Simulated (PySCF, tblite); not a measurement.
# CHAlNO−: diradical character, part 2 of 3

tblite 0.8.0 and PySCF 2.14.0. Atoms count from 0.

## (10) Diradical character: CASSCF and SC-NEVPT2/def2-SVP (2,2) in toluene, geometry of multiplicity 3

Job settings and geometry (Å):

```
{"job": {"kind": "cas", "basis": "def2-SVP", "active": "natural", "max": 8, "thr": 0.006, "orbitals": "high", "solvent": "toluene"}, "charge": -1, "high_spin_multiplicity": 3}
Al     1.568448    -0.672459    -0.078243
N     -0.217985    -0.108480    -0.052349
C     -1.391610     0.083264    -0.107219
O     -2.567521     0.285518    -0.158167
H      2.626012     0.417761     0.490505
```

With the program's defaults for keys left out, this is: CASSCF and SC-NEVPT2/def2-SVP spin states, IEF-PCM toluene.

Standard output:

```text
start orbitals: natural orbitals of the high-spin HF determinant (converged)
active space: 2 electrons in 2 orbitals, 17 closed; orbitals optimised for multiplicities 3
macro   0  E = -409.5405512233  dE =  0.000e+00  |g| = 7.308e-03
macro   1  E = -409.5405784209  dE = -2.720e-05  |g| = 2.902e-03
macro   2  E = -409.5405847548  dE = -6.334e-06  |g| = 8.378e-04
macro   3  E = -409.5405850071  dE = -2.523e-07  |g| = 3.780e-04
macro   4  E = -409.5405850656  dE = -5.849e-08  |g| = 2.075e-04
CASSCF converged, mean energy = -409.5405850656
2S+1 = 3  root 0  E(CAS) = -409.54058507  E(NEVPT2) = -410.04487087  occupations 1.000 1.000
2S+1 = 1  root 0  E(CAS) = -409.54900499  E(NEVPT2) = -410.06686637  occupations 1.873 0.127
2S+1 = 1  root 1  E(CAS) = -409.44966540  E(NEVPT2) = -409.98665207  occupations 1.000 1.000
2S+1 = 1  root 2  E(CAS) = -409.36253204  E(NEVPT2) = -409.89878803  occupations 1.873 0.127
D(spin-spin) = -0.1099 cm-1, E/D = 0.198
D(spin-orbit) = -0.0625 cm-1, D(total) = -0.0786 cm-1, E/D = 0.148
```

It took 1 s on 1 thread of Arm Neoverse V1, shared host; peak memory 0.3 GiB.

The solvent's field is frozen at that of the high-spin determinant; only differences between these total energies have meaning.

J and the spin gap of this run are not to be taken as properties: the orbitals were optimised for multiplicity 3 alone, so the other state lies too high.

## (11) Diradical character: TPSS/def2-SVP, grid 1, geometry of multiplicity 3

Job settings and geometry (Å):

```
{"job": {"kind": "bs", "xc": "TPSS", "basis": "def2-SVP", "rks": true, "grid": 1}, "charge": -1, "high_spin_multiplicity": 3}
Al     1.568448    -0.672459    -0.078243
N     -0.217985    -0.108480    -0.052349
C     -1.391610     0.083264    -0.107219
O     -2.567521     0.285518    -0.158167
H      2.626012     0.417761     0.490505
```

Level: TPSS/def2-SVP high-spin, broken-symmetry and restricted single points, gas phase.

Standard output:

```text
high-spin state, multiplicity 3
final grid: 24304 points
cycle   1  E = -410.8358528648  dE =  4.812e-01  |g| = 5.755e-01  |ddm| = 2.112e+00
cycle   2  E = -410.0495799173  dE =  7.863e-01  |g| = 1.367e+00  |ddm| = 1.643e+00
cycle   3  E = -410.9159209860  dE = -8.663e-01  |g| = 3.359e-01  |ddm| = 1.371e+00
cycle   4  E = -410.9650993623  dE = -4.918e-02  |g| = 1.610e-01  |ddm| = 4.060e-01
cycle   5  E = -410.9758680815  dE = -1.077e-02  |g| = 2.599e-02  |ddm| = 1.456e-01
cycle   6  E = -410.9763919251  dE = -5.238e-04  |g| = 1.453e-02  |ddm| = 6.226e-02
cycle   7  E = -410.9765008521  dE = -1.089e-04  |g| = 1.955e-03  |ddm| = 1.584e-02
cycle   8  E = -410.9765032798  dE = -2.428e-06  |g| = 6.229e-04  |ddm| = 3.984e-03
cycle   9  E = -410.9765036793  dE = -3.994e-07  |g| = 2.060e-04  |ddm| = 1.634e-03
cycle  10  E = -410.9765037216  dE = -4.232e-08  |g| = 3.669e-05  |ddm| = 4.775e-04
cycle  11  E = -410.9765037233  dE = -1.666e-09  |g| = 1.627e-05  |ddm| = 8.291e-05
converged SCF energy = -410.9765037233

broken-symmetry state, M_S = 0, start: spins of the second site flipped
final grid: 24304 points
cycle   1  E = -410.9977251508  dE = -3.148e-02  |g| = 4.593e-02  |ddm| = 8.747e-01
cycle   2  E = -410.9987842576  dE = -1.059e-03  |g| = 4.789e-02  |ddm| = 2.067e-01
cycle   3  E = -410.9994940615  dE = -7.098e-04  |g| = 4.357e-02  |ddm| = 1.001e-01
cycle   4  E = -411.0003520536  dE = -8.580e-04  |g| = 1.161e-02  |ddm| = 4.284e-02
cycle   5  E = -411.0004496311  dE = -9.758e-05  |g| = 3.470e-03  |ddm| = 1.975e-02
cycle   6  E = -411.0004813949  dE = -3.176e-05  |g| = 2.685e-03  |ddm| = 1.747e-02
cycle   7  E = -411.0005041337  dE = -2.274e-05  |g| = 1.292e-03  |ddm| = 1.747e-02
cycle   8  E = -411.0005195404  dE = -1.541e-05  |g| = 4.225e-04  |ddm| = 2.196e-02
cycle   9  E = -411.0005232126  dE = -3.672e-06  |g| = 1.281e-04  |ddm| = 1.411e-02
cycle  10  E = -411.0005234712  dE = -2.587e-07  |g| = 6.836e-05  |ddm| = 3.408e-03
cycle  11  E = -411.0005235151  dE = -4.381e-08  |g| = 2.137e-05  |ddm| = 1.770e-03
cycle  12  E = -411.0005235164  dE = -1.379e-09  |g| = 7.236e-06  |ddm| = 2.716e-04
converged SCF energy = -411.0005235164

<S^2> high spin = 2.0017, broken symmetry = 0.1864
E(HS) - E(BS) = 5271.74 cm-1
J_noodleman = -5271.74 cm-1
J_unprojected = -2635.87 cm-1
J_yamaguchi = -2904.03 cm-1

restricted closed-shell singlet
final grid: 24304 points
cycle   1  E = -410.9970417694  dE = -3.546e-03  |g| = 9.252e-02  |ddm| = 6.183e-01
cycle   2  E = -410.9856861126  dE =  1.136e-02  |g| = 2.383e-01  |ddm| = 4.280e-01
cycle   3  E = -410.9994051777  dE = -1.372e-02  |g| = 5.242e-02  |ddm| = 2.292e-01
cycle   4  E = -411.0000979305  dE = -6.928e-04  |g| = 1.080e-02  |ddm| = 6.334e-02
cycle   5  E = -411.0001228853  dE = -2.495e-05  |g| = 4.187e-03  |ddm| = 1.514e-02
cycle   6  E = -411.0001263116  dE = -3.426e-06  |g| = 6.615e-04  |ddm| = 3.978e-03
cycle   7  E = -411.0001264165  dE = -1.050e-07  |g| = 1.002e-04  |ddm| = 9.392e-04
cycle   8  E = -411.0001264201  dE = -3.605e-09  |g| = 2.063e-05  |ddm| = 3.094e-04
converged SCF energy = -411.0001264201
```

Run time: 6.6 s. Hardware: 1 thread of Arm Neoverse V1, shared host; peak memory 0.3 GiB.

J and the spin gap of this run are not to be taken as properties: the broken-symmetry state has ⟨S²⟩ 0.19 where antiparallel sites give about 1.0, so the electrons meant to stay apart are largely paired.

Key values:

```csv
quantity,value
closed shell less high spin,-14.8 kcal/mol
```

## (12) Diradical character: CASSCF and SC-NEVPT2/def2-SVP (2,2), geometry of multiplicity 1

Job settings and geometry (Å):

```
{"job": {"kind": "cas", "basis": "def2-SVP", "active": "magnetic"}, "charge": -1, "high_spin_multiplicity": 3}
Al     1.631973    -0.853584    -0.144756
N     -0.153697    -0.142663    -0.058825
C     -1.319356     0.103813    -0.091229
O     -2.486068     0.354083    -0.122275
H      2.344492     0.543956     0.511613
```

Level: CASSCF and SC-NEVPT2/def2-SVP spin states, gas phase.

Standard output:

```text
start orbitals: natural orbitals of the high-spin HF determinant (converged)
active space: 2 electrons in 2 orbitals, 17 closed; orbitals optimised for multiplicities 3 1
macro   0  E = -409.4998349994  dE =  0.000e+00  |g| = 1.024e-01
macro   1  E = -409.5023766124  dE = -2.542e-03  |g| = 2.777e-02
macro   2  E = -409.5026591516  dE = -2.825e-04  |g| = 8.829e-03
macro   3  E = -409.5026782675  dE = -1.912e-05  |g| = 4.152e-03
macro   4  E = -409.5026832487  dE = -4.981e-06  |g| = 2.205e-03
macro   5  E = -409.5026839263  dE = -6.776e-07  |g| = 1.012e-03
macro   6  E = -409.5026840716  dE = -1.453e-07  |g| = 3.305e-04
macro   7  E = -409.5026840906  dE = -1.902e-08  |g| = 1.902e-04
CASSCF converged, mean energy = -409.5026840906
2S+1 = 3  root 0  E(CAS) = -409.48270231  E(NEVPT2) = -409.98864655  occupations 1.000 1.000
2S+1 = 1  root 0  E(CAS) = -409.52266587  E(NEVPT2) = -410.03443591  occupations 1.907 0.093
2S+1 = 1  root 1  E(CAS) = -409.38094003  E(NEVPT2) = -409.92754249  occupations 1.000 1.000
2S+1 = 1  root 2  E(CAS) = -409.28116316  E(NEVPT2) = -409.82370899  occupations 1.907 0.093
D(spin-spin) = -0.1203 cm-1, E/D = 0.145
D(spin-orbit) = -0.0169 cm-1, D(total) = -0.1118 cm-1, E/D = 0.084
```

Wall time 1 s (1 thread of Arm Neoverse V1, shared host); peak memory 0.3 GiB.

Key values:

```csv
quantity,value
low less high spin (NEVPT2),-28.7 kcal/mol
diradical index y0,0.09
zero-field D,-0.112 cm⁻¹
```

## (13) Diradical character: CASSCF and SC-NEVPT2/def2-SVP (2,2), geometry of multiplicity 1

Job settings and geometry (Å):

```
{"job": {"kind": "cas", "basis": "def2-SVP", "active": "natural", "max": 8, "thr": 0.006, "orbitals": "low"}, "charge": -1, "high_spin_multiplicity": 3}
Al     1.631973    -0.853584    -0.144756
N     -0.153697    -0.142663    -0.058825
C     -1.319356     0.103813    -0.091229
O     -2.486068     0.354083    -0.122275
H      2.344492     0.543956     0.511613
```

Method: CASSCF and SC-NEVPT2/def2-SVP spin states, gas phase.

Standard output:

```text
start orbitals: natural orbitals of the high-spin HF determinant (converged)
active space: 2 electrons in 2 orbitals, 17 closed; orbitals optimised for multiplicities 1
macro   0  E = -409.5148278192  dE =  0.000e+00  |g| = 2.049e-01
macro   1  E = -409.5266874305  dE = -1.186e-02  |g| = 4.672e-02
macro   2  E = -409.5279852862  dE = -1.298e-03  |g| = 2.620e-02
macro   3  E = -409.5281151963  dE = -1.299e-04  |g| = 1.010e-02
macro   4  E = -409.5281370394  dE = -2.184e-05  |g| = 6.048e-03
macro   5  E = -409.5281402389  dE = -3.200e-06  |g| = 2.702e-03
macro   6  E = -409.5281412027  dE = -9.638e-07  |g| = 1.262e-03
macro   7  E = -409.5281414063  dE = -2.036e-07  |g| = 6.551e-04
macro   8  E = -409.5281414385  dE = -3.222e-08  |g| = 2.084e-04
CASSCF converged, mean energy = -409.5281414385
2S+1 = 3  root 0  E(CAS) = -409.43649956  E(NEVPT2) = -409.96363937  occupations 1.000 1.000
2S+1 = 1  root 0  E(CAS) = -409.52814144  E(NEVPT2) = -410.03429463  occupations 1.914 0.086
2S+1 = 1  root 1  E(CAS) = -409.28456927  E(NEVPT2) = -409.89092197  occupations 1.000 1.000
2S+1 = 1  root 2  E(CAS) = -409.15361540  E(NEVPT2) = -409.78611765  occupations 1.914 0.086
D(spin-spin) = -0.1988 cm-1, E/D = 0.030
D(spin-orbit) = -0.0020 cm-1, D(total) = -0.1979 cm-1, E/D = 0.026
```

Wall time 0.5 s (1 thread of Arm Neoverse V1, shared host); peak memory 0.3 GiB.

J and the spin gap of this run are not to be taken as properties: the orbitals were optimised for multiplicity 1 alone, so the other state lies too high.

## (14) Diradical character: HF/def2-SVP, geometry of multiplicity 1

Job settings and geometry (Å):

```
{"job": {"kind": "bs", "xc": "HF", "basis": "def2-SVP", "rks": true, "grid": 1}, "charge": -1, "high_spin_multiplicity": 3}
Al     1.631973    -0.853584    -0.144756
N     -0.153697    -0.142663    -0.058825
C     -1.319356     0.103813    -0.091229
O     -2.486068     0.354083    -0.122275
H      2.344492     0.543956     0.511613
```

Method: HF/def2-SVP high-spin, broken-symmetry and restricted single points, gas phase.

Standard output:

```text
high-spin state, multiplicity 3
final grid: 50672 points
cycle   1  E = -409.3746671877  dE =  4.308e-01  |g| = 4.503e-01  |ddm| = 1.962e+00
cycle   2  E = -409.4475802671  dE = -7.291e-02  |g| = 2.856e-01  |ddm| = 5.675e-01
cycle   3  E = -409.4810356696  dE = -3.346e-02  |g| = 4.597e-02  |ddm| = 2.325e-01
cycle   4  E = -409.4847083897  dE = -3.673e-03  |g| = 1.780e-02  |ddm| = 1.242e-01
cycle   5  E = -409.4852625685  dE = -5.542e-04  |g| = 1.148e-02  |ddm| = 3.699e-02
cycle   6  E = -409.4855667651  dE = -3.042e-04  |g| = 6.476e-03  |ddm| = 2.965e-02
cycle   7  E = -409.4857600116  dE = -1.932e-04  |g| = 3.389e-03  |ddm| = 3.312e-02
cycle   8  E = -409.4858143115  dE = -5.430e-05  |g| = 1.093e-03  |ddm| = 2.221e-02
cycle   9  E = -409.4858180593  dE = -3.748e-06  |g| = 3.808e-04  |ddm| = 5.535e-03
cycle  10  E = -409.4858184495  dE = -3.902e-07  |g| = 1.731e-04  |ddm| = 1.595e-03
cycle  11  E = -409.4858185417  dE = -9.222e-08  |g| = 1.047e-04  |ddm| = 6.349e-04
cycle  12  E = -409.4858185830  dE = -4.133e-08  |g| = 7.301e-05  |ddm| = 3.683e-04
cycle  13  E = -409.4858186064  dE = -2.338e-08  |g| = 4.913e-05  |ddm| = 3.018e-04
cycle  14  E = -409.4858186190  dE = -1.264e-08  |g| = 2.398e-05  |ddm| = 2.918e-04
cycle  15  E = -409.4858186214  dE = -2.372e-09  |g| = 1.218e-05  |ddm| = 1.412e-04
converged SCF energy = -409.4858186214

broken-symmetry state, M_S = 0, start: spins of the second site flipped
final grid: 24304 points
cycle   1  E = -409.4968380969  dE = -3.056e-02  |g| = 4.740e-02  |ddm| = 3.386e-01
cycle   2  E = -409.5062379749  dE = -9.400e-03  |g| = 2.898e-02  |ddm| = 1.707e-01
cycle   3  E = -409.5124262430  dE = -6.188e-03  |g| = 1.360e-02  |ddm| = 2.068e-01
cycle   4  E = -409.5138959656  dE = -1.470e-03  |g| = 6.485e-03  |ddm| = 1.103e-01
cycle   5  E = -409.5142627810  dE = -3.668e-04  |g| = 3.003e-03  |ddm| = 6.841e-02
cycle   6  E = -409.5143096160  dE = -4.684e-05  |g| = 1.600e-03  |ddm| = 2.050e-02
cycle   7  E = -409.5143249979  dE = -1.538e-05  |g| = 7.729e-04  |ddm| = 1.352e-02
cycle   8  E = -409.5143286302  dE = -3.632e-06  |g| = 4.013e-04  |ddm| = 7.477e-03
cycle   9  E = -409.5143291758  dE = -5.456e-07  |g| = 2.089e-04  |ddm| = 2.481e-03
cycle  10  E = -409.5143292962  dE = -1.204e-07  |g| = 1.135e-04  |ddm| = 7.997e-04
cycle  11  E = -409.5143293426  dE = -4.646e-08  |g| = 5.265e-05  |ddm| = 5.711e-04
cycle  12  E = -409.5143293545  dE = -1.189e-08  |g| = 1.847e-05  |ddm| = 3.179e-04
cycle  13  E = -409.5143293555  dE = -9.969e-10  |g| = 8.001e-06  |ddm| = 1.056e-04
converged SCF energy = -409.5143293555

<S^2> high spin = 2.0050, broken symmetry = 0.3008
E(HS) - E(BS) = 6257.38 cm-1
J_noodleman = -6257.38 cm-1
J_unprojected = -3128.69 cm-1
J_yamaguchi = -3671.65 cm-1

restricted closed-shell singlet
final grid: 24304 points
cycle   1  E = -409.5121981804  dE = -7.014e-03  |g| = 2.344e-02  |ddm| = 3.181e-01
cycle   2  E = -409.5125545666  dE = -3.564e-04  |g| = 8.257e-03  |ddm| = 5.847e-02
cycle   3  E = -409.5126121904  dE = -5.762e-05  |g| = 4.280e-03  |ddm| = 2.423e-02
cycle   4  E = -409.5126258587  dE = -1.367e-05  |g| = 2.133e-03  |ddm| = 8.756e-03
cycle   5  E = -409.5126304305  dE = -4.572e-06  |g| = 1.108e-03  |ddm| = 5.109e-03
cycle   6  E = -409.5126319593  dE = -1.529e-06  |g| = 4.602e-04  |ddm| = 3.465e-03
cycle   7  E = -409.5126321389  dE = -1.796e-07  |g| = 1.724e-04  |ddm| = 1.153e-03
cycle   8  E = -409.5126321613  dE = -2.236e-08  |g| = 4.078e-05  |ddm| = 4.777e-04
cycle   9  E = -409.5126321629  dE = -1.661e-09  |g| = 9.425e-06  |ddm| = 1.595e-04
converged SCF energy = -409.5126321629
```

Wall time 0.6 s (1 thread of Arm Neoverse V1, shared host); peak memory 0.3 GiB.

J and the spin gap of this run are not to be taken as properties: the broken-symmetry state has ⟨S²⟩ 0.30 where antiparallel sites give about 1.0, so the electrons meant to stay apart are largely paired.

In short:

```csv
quantity,value
closed shell less high spin,-16.8 kcal/mol
```

## (15) Diradical character: TPSS/def2-SVP, geometry of multiplicity 1

Job settings and geometry (Å):

```
{"job": {"kind": "bs", "xc": "TPSS", "basis": "def2-SVP", "rks": true, "grid": 2}, "charge": -1, "high_spin_multiplicity": 3}
Al     1.631973    -0.853584    -0.144756
N     -0.153697    -0.142663    -0.058825
C     -1.319356     0.103813    -0.091229
O     -2.486068     0.354083    -0.122275
H      2.344492     0.543956     0.511613
```

With the program's defaults for keys left out, this is: TPSS/def2-SVP high-spin, broken-symmetry and restricted single points, gas phase.

Standard output:

```text
high-spin state, multiplicity 3
final grid: 50672 points
cycle   1  E = -410.9534257280  dE = -1.673e-02  |g| = 1.757e-01  |ddm| = 5.243e-01
cycle   2  E = -410.9178250197  dE =  3.560e-02  |g| = 3.479e-01  |ddm| = 4.355e-01
cycle   3  E = -410.9678362372  dE = -5.001e-02  |g| = 5.016e-02  |ddm| = 2.583e-01
cycle   4  E = -410.9686160241  dE = -7.798e-04  |g| = 3.269e-02  |ddm| = 6.933e-02
cycle   5  E = -410.9691092768  dE = -4.933e-04  |g| = 5.847e-03  |ddm| = 3.109e-02
cycle   6  E = -410.9691323169  dE = -2.304e-05  |g| = 1.415e-03  |ddm| = 9.029e-03
cycle   7  E = -410.9691336761  dE = -1.359e-06  |g| = 2.468e-04  |ddm| = 2.112e-03
cycle   8  E = -410.9691337248  dE = -4.866e-08  |g| = 1.448e-04  |ddm| = 6.235e-04
cycle   9  E = -410.9691337428  dE = -1.805e-08  |g| = 5.312e-05  |ddm| = 3.079e-04
cycle  10  E = -410.9691337461  dE = -3.254e-09  |g| = 1.040e-05  |ddm| = 1.313e-04
converged SCF energy = -410.9691337461

broken-symmetry state, M_S = 0, start: spins of the second site flipped
final grid: 50672 points
cycle   1  E = -411.0067912603  dE = -4.749e-02  |g| = 4.317e-02  |ddm| = 8.719e-01
cycle   2  E = -411.0091222484  dE = -2.331e-03  |g| = 3.103e-02  |ddm| = 1.810e-01
cycle   3  E = -411.0094547758  dE = -3.325e-04  |g| = 3.788e-02  |ddm| = 8.373e-02
cycle   4  E = -411.0102235761  dE = -7.688e-04  |g| = 1.336e-02  |ddm| = 4.379e-02
cycle   5  E = -411.0104728286  dE = -2.493e-04  |g| = 5.506e-03  |ddm| = 3.246e-02
cycle   6  E = -411.0107479404  dE = -2.751e-04  |g| = 5.098e-03  |ddm| = 6.220e-02
cycle   7  E = -411.0109035559  dE = -1.556e-04  |g| = 2.348e-03  |ddm| = 4.977e-02
cycle   8  E = -411.0110202782  dE = -1.167e-04  |g| = 1.159e-03  |ddm| = 6.273e-02
cycle   9  E = -411.0110692528  dE = -4.897e-05  |g| = 4.714e-04  |ddm| = 5.969e-02
cycle  10  E = -411.0110737802  dE = -4.527e-06  |g| = 1.824e-04  |ddm| = 2.173e-02
cycle  11  E = -411.0110738135  dE = -3.334e-08  |g| = 7.094e-05  |ddm| = 5.814e-03
cycle  12  E = -411.0110738771  dE = -6.362e-08  |g| = 5.410e-05  |ddm| = 2.332e-03
cycle  13  E = -411.0110738815  dE = -4.407e-09  |g| = 1.504e-05  |ddm| = 4.887e-04
converged SCF energy = -411.0110738815

<S^2> high spin = 2.0021, broken symmetry = 0.0000
E(HS) - E(BS) = 9204.80 cm-1
J_noodleman = -9204.80 cm-1
J_unprojected = -4602.40 cm-1
J_yamaguchi = -4597.58 cm-1

restricted closed-shell singlet
final grid: 50672 points
cycle   1  E = -411.0097129724  dE = -3.951e-03  |g| = 5.927e-02  |ddm| = 4.960e-01
cycle   2  E = -411.0059307294  dE =  3.782e-03  |g| = 1.416e-01  |ddm| = 2.762e-01
cycle   3  E = -411.0107175341  dE = -4.787e-03  |g| = 3.772e-02  |ddm| = 1.384e-01
cycle   4  E = -411.0110569931  dE = -3.395e-04  |g| = 8.584e-03  |ddm| = 4.088e-02
cycle   5  E = -411.0110716291  dE = -1.464e-05  |g| = 3.290e-03  |ddm| = 1.083e-02
cycle   6  E = -411.0110738445  dE = -2.215e-06  |g| = 3.663e-04  |ddm| = 2.680e-03
cycle   7  E = -411.0110738792  dE = -3.475e-08  |g| = 7.353e-05  |ddm| = 5.929e-04
cycle   8  E = -411.0110738815  dE = -2.306e-09  |g| = 1.686e-05  |ddm| = 2.411e-04
converged SCF energy = -411.0110738815
```

It took 11 s on 1 thread of Arm Neoverse V1, shared host; peak memory 0.3 GiB.

The broken-symmetry state collapsed to a closed shell, so its J has no meaning.

From this job:

```csv
quantity,value
closed shell less high spin,-26.3 kcal/mol
```

## (16) Diradical character: PBE/def2-SVP, geometry of multiplicity 1

Job settings and geometry (Å):

```
{"job": {"kind": "bs", "xc": "PBE", "basis": "def2-SVP", "rks": true, "grid": 1}, "charge": -1, "high_spin_multiplicity": 3}
Al     1.631973    -0.853584    -0.144756
N     -0.153697    -0.142663    -0.058825
C     -1.319356     0.103813    -0.091229
O     -2.486068     0.354083    -0.122275
H      2.344492     0.543956     0.511613
```

With the program's defaults for keys left out, this is: PBE/def2-SVP high-spin, broken-symmetry and restricted single points, gas phase.

Standard output:

```text
high-spin state, multiplicity 3
final grid: 24304 points
cycle   1  E = -410.5823676558  dE = -1.865e-02  |g| = 2.055e-01  |ddm| = 5.936e-01
cycle   2  E = -410.5272558604  dE =  5.511e-02  |g| = 4.223e-01  |ddm| = 5.016e-01
cycle   3  E = -410.6004533496  dE = -7.320e-02  |g| = 6.028e-02  |ddm| = 3.086e-01
cycle   4  E = -410.6014536529  dE = -1.000e-03  |g| = 3.900e-02  |ddm| = 7.990e-02
cycle   5  E = -410.6021533000  dE = -6.996e-04  |g| = 7.661e-03  |ddm| = 3.716e-02
cycle   6  E = -410.6021870189  dE = -3.372e-05  |g| = 2.100e-03  |ddm| = 1.063e-02
cycle   7  E = -410.6021897193  dE = -2.700e-06  |g| = 3.887e-04  |ddm| = 2.962e-03
cycle   8  E = -410.6021898111  dE = -9.174e-08  |g| = 1.906e-04  |ddm| = 8.646e-04
cycle   9  E = -410.6021898511  dE = -4.002e-08  |g| = 6.376e-05  |ddm| = 4.609e-04
cycle  10  E = -410.6021898542  dE = -3.099e-09  |g| = 5.376e-06  |ddm| = 1.160e-04
converged SCF energy = -410.6021898542

broken-symmetry state, M_S = 0, start: spins of the second site flipped
final grid: 24304 points
cycle   1  E = -410.6393488518  dE = -4.683e-02  |g| = 5.120e-02  |ddm| = 8.965e-01
cycle   2  E = -410.6422052529  dE = -2.856e-03  |g| = 4.256e-02  |ddm| = 2.582e-01
cycle   3  E = -410.6428278553  dE = -6.226e-04  |g| = 4.875e-02  |ddm| = 1.161e-01
cycle   4  E = -410.6440041134  dE = -1.176e-03  |g| = 1.612e-02  |ddm| = 5.322e-02
cycle   5  E = -410.6443087794  dE = -3.047e-04  |g| = 5.554e-03  |ddm| = 3.683e-02
cycle   6  E = -410.6445842713  dE = -2.755e-04  |g| = 5.226e-03  |ddm| = 6.670e-02
cycle   7  E = -410.6447060278  dE = -1.218e-04  |g| = 2.212e-03  |ddm| = 4.291e-02
cycle   8  E = -410.6447881066  dE = -8.208e-05  |g| = 9.196e-04  |ddm| = 5.408e-02
cycle   9  E = -410.6448060831  dE = -1.798e-05  |g| = 2.911e-04  |ddm| = 3.656e-02
cycle  10  E = -410.6448062975  dE = -2.144e-07  |g| = 1.652e-04  |ddm| = 3.459e-03
cycle  11  E = -410.6448063311  dE = -3.364e-08  |g| = 3.760e-05  |ddm| = 1.694e-03
cycle  12  E = -410.6448063400  dE = -8.811e-09  |g| = 3.256e-05  |ddm| = 6.735e-04
converged SCF energy = -410.6448063400

<S^2> high spin = 2.0014, broken symmetry = 0.0000
E(HS) - E(BS) = 9353.24 cm-1
J_noodleman = -9353.24 cm-1
J_unprojected = -4676.62 cm-1
J_yamaguchi = -4673.28 cm-1

restricted closed-shell singlet
final grid: 24304 points
cycle   1  E = -410.6428827846  dE = -4.176e-03  |g| = 6.832e-02  |ddm| = 5.884e-01
cycle   2  E = -410.6377159650  dE =  5.167e-03  |g| = 1.662e-01  |ddm| = 3.605e-01
cycle   3  E = -410.6442214679  dE = -6.506e-03  |g| = 4.828e-02  |ddm| = 1.679e-01
cycle   4  E = -410.6447769177  dE = -5.554e-04  |g| = 1.116e-02  |ddm| = 5.646e-02
cycle   5  E = -410.6448029637  dE = -2.605e-05  |g| = 3.971e-03  |ddm| = 1.486e-02
cycle   6  E = -410.6448062596  dE = -3.296e-06  |g| = 5.465e-04  |ddm| = 3.327e-03
cycle   7  E = -410.6448063321  dE = -7.250e-08  |g| = 1.324e-04  |ddm| = 9.288e-04
cycle   8  E = -410.6448063403  dE = -8.213e-09  |g| = 3.065e-05  |ddm| = 4.691e-04
converged SCF energy = -410.6448063403
```

Wall time 4.2 s (1 thread of Arm Neoverse V1, shared host); peak memory 0.3 GiB.

The broken-symmetry state collapsed to a closed shell, so its J has no meaning.

Key values:

```csv
quantity,value
closed shell less high spin,-26.7 kcal/mol
```

(Continued in part 3 of 3.)
